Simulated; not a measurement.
# ClFH9N2Si3 radical (built from SMILES F.[SiH3]N[Si](Cl)N[SiH3]): search for a transition state

Aim: find the saddle point of a four-centre ligand exchange that is to form Si1–F8, N2–H7 and break Si1–N2, H7–F8, prove it by its vibrations, and relax downhill on both sides to see what it joins.

The runs use an electronic-structure code, Gaussian basis; PBE0-D4, def2-SVP first, then def2-TZVP.

75 further runs of the same task are left out: 75 set aside as unsound or not needed. Runs told in other sessions of the task aren't counted.

## (1) Starting geometry

The guess: 16 atoms, charge 0, spin multiplicity 2.

Atoms are counted from 1 here; the program's logs count them from 0.

Bond lengths: Si1–N2 1.886 Å, Si1–N4 1.715 Å, Si1–Cl6 2.013 Å, N2–Si3 1.770 Å, N2–H7 1.140 Å, N2–H9 1.015 Å, Si3–H10 1.458 Å, Si3–H11 1.462 Å, Si3–H12 1.461 Å, N4–Si5 1.749 Å, N4–H13 1.007 Å, Si5–H14 1.458 Å, Si5–H15 1.463 Å, Si5–H16 1.465 Å. Angles: N2–Si1–N4 111.8°, N2–Si1–Cl6 112.7°, N4–Si1–Cl6 120.8°, Si1–N2–Si3 119.7°, Si1–N2–H7 87.4°, Si1–N2–H9 111.0°, Si3–N2–H7 113.0°, Si3–N2–H9 114.5°, H7–N2–H9 107.7°, N2–Si3–H10 106.9°, N2–Si3–H11 107.5°, N2–Si3–H12 105.0°, H10–Si3–H11 111.8°, H10–Si3–H12 112.5°, H11–Si3–H12 112.7°, Si1–N4–Si5 126.2°, Si1–N4–H13 114.8°, Si5–N4–H13 115.6° and more.

Geometry (Å):

```
Si    0.47470    1.01790    0.52870
N     1.67160   -0.07180   -0.43930
Si    1.34100   -0.44640   -2.13780
N    -1.15940    0.60720    0.21140
Si   -2.38830    0.25710    1.40560
Cl    1.10020    1.37930    2.40770
H     1.38780   -0.92090    0.26720
F     0.59900   -1.25900    1.28360
H     2.63430    0.18250   -0.24390
H     0.29100   -1.45780   -2.15170
H     0.90940    0.79200   -2.78410
H     2.60660   -0.94860   -2.66780
H    -1.33180    0.24250   -0.71130
H    -2.17740   -0.99560    2.12110
H    -2.34440    1.40890    2.30630
H    -3.61420    0.21280    0.60410
```

Distances that are to change: Si1–F8 2.40 Å, N2–H7 1.14 Å, Si1–N2 1.89 Å, H7–F8 1.33 Å.

## (2) Constrained relaxation of the guess

hold/in.yaml reads:

```yaml
crystal:
  periodic: [false, false, false]
  atoms:
    - {symbol: Si, position_ang: [0.474700, 1.017900, 0.528700]}
    - {symbol: N, position_ang: [1.671600, -0.071800, -0.439300]}
    - {symbol: Si, position_ang: [1.341000, -0.446400, -2.137800]}
    - {symbol: N, position_ang: [-1.159400, 0.607200, 0.211400]}
    - {symbol: Si, position_ang: [-2.388300, 0.257100, 1.405600]}
    - {symbol: Cl, position_ang: [1.100200, 1.379300, 2.407700]}
    - {symbol: H, position_ang: [1.387800, -0.920900, 0.267200]}
    - {symbol: F, position_ang: [0.599000, -1.259000, 1.283600]}
    - {symbol: H, position_ang: [2.634300, 0.182500, -0.243900]}
    - {symbol: H, position_ang: [0.291000, -1.457800, -2.151700]}
    - {symbol: H, position_ang: [0.909400, 0.792000, -2.784100]}
    - {symbol: H, position_ang: [2.606600, -0.948600, -2.667800]}
    - {symbol: H, position_ang: [-1.331800, 0.242500, -0.711300]}
    - {symbol: H, position_ang: [-2.177400, -0.995600, 2.121100]}
    - {symbol: H, position_ang: [-2.344400, 1.408900, 2.306300]}
    - {symbol: H, position_ang: [-3.614200, 0.212800, 0.604100]}
basis:
  gaussian: {orbitals: def2-SVP}
magnetization: {spin_polarized: true, initial_magnetization: 1}
hamiltonian: {xc: pbe0, dispersion: d4}
relax: {f_tol: 0.04, max_steps: 150, escape_saddle: false, constraints: [{distance: [0, 7]}, {distance: [1, 6]}, {distance: [0, 1]}, {distance: [6, 7]}]}
```

Command:

```sh
> dft run in.yaml --threads 5 --pin off --events-out ev --progress --plain --max-ram 66560MiB --backend cuda --devices 0, --max-vram 37GiB
```

After this run come: Force constants to start from; Saddle search in the small basis; Saddle search in triple zeta; Vibrations at the point found; Relaxing after a step of 0.30 Å one way along the mode; Relaxing after a step of 0.30 Å the other way along the mode.

**Question.** What will these runs give? Wanted: imaginary mode; barrier from the start side; barrier from the end side; energy of the step; pairs that change; zero-point energy at the saddle.

As calculated:

| quantity | value |
| --- | --- |
| imaginary mode | 632i cm⁻¹ |
| barrier from the start side | 0.631 eV |
| barrier from the end side | 1.345 eV |
| energy of the step | -0.714 eV |
| pairs that change | Si1–F8 formed, N2–H7 formed, Si1–N2 loosened, H7–F8 broken |
| zero-point energy at the saddle | 2.632 eV |

In words: One imaginary mode, 632i cm⁻¹, makes this a first-order saddle. It joins the planned start and end. A bond meant to break is only loosened at the end: the products stay bound as an adduct. At PBE0-D4/def2-TZVP the electronic barrier is 0.631 eV, about 25 kT at 298 K, and the step runs 0.714 eV downhill. These are plain relaxations, not an intrinsic reaction coordinate. Lower complexes than these ends may exist.

Time and hardware: 83 of the runs behind this (inputs of 16 atoms) took 1.1 s to 6.1 min of wall time each (median 15 s), on 5 threads of AMD EPYC 7R13, plus one NVIDIA H100 GPU for 60 of the runs. Of these: PBE0-D4/def2-SVP (5 runs), 6.5 s to 3.4 min each on 5 threads, plus one NVIDIA H100 GPU for 2 of the runs; PBE0-D4/def2-TZVP (2 runs), 1.8 to 2.2 min each on one NVIDIA H100 GPU, with 5 threads; PBE0-D4/def2-TZVP vibrational analysis (2 runs), 3.9 to 6.1 min each on one NVIDIA H100 GPU, with 5 threads. This isn't a like-for-like benchmark. The hosts and some GPUs were shared, and the program was a development build.
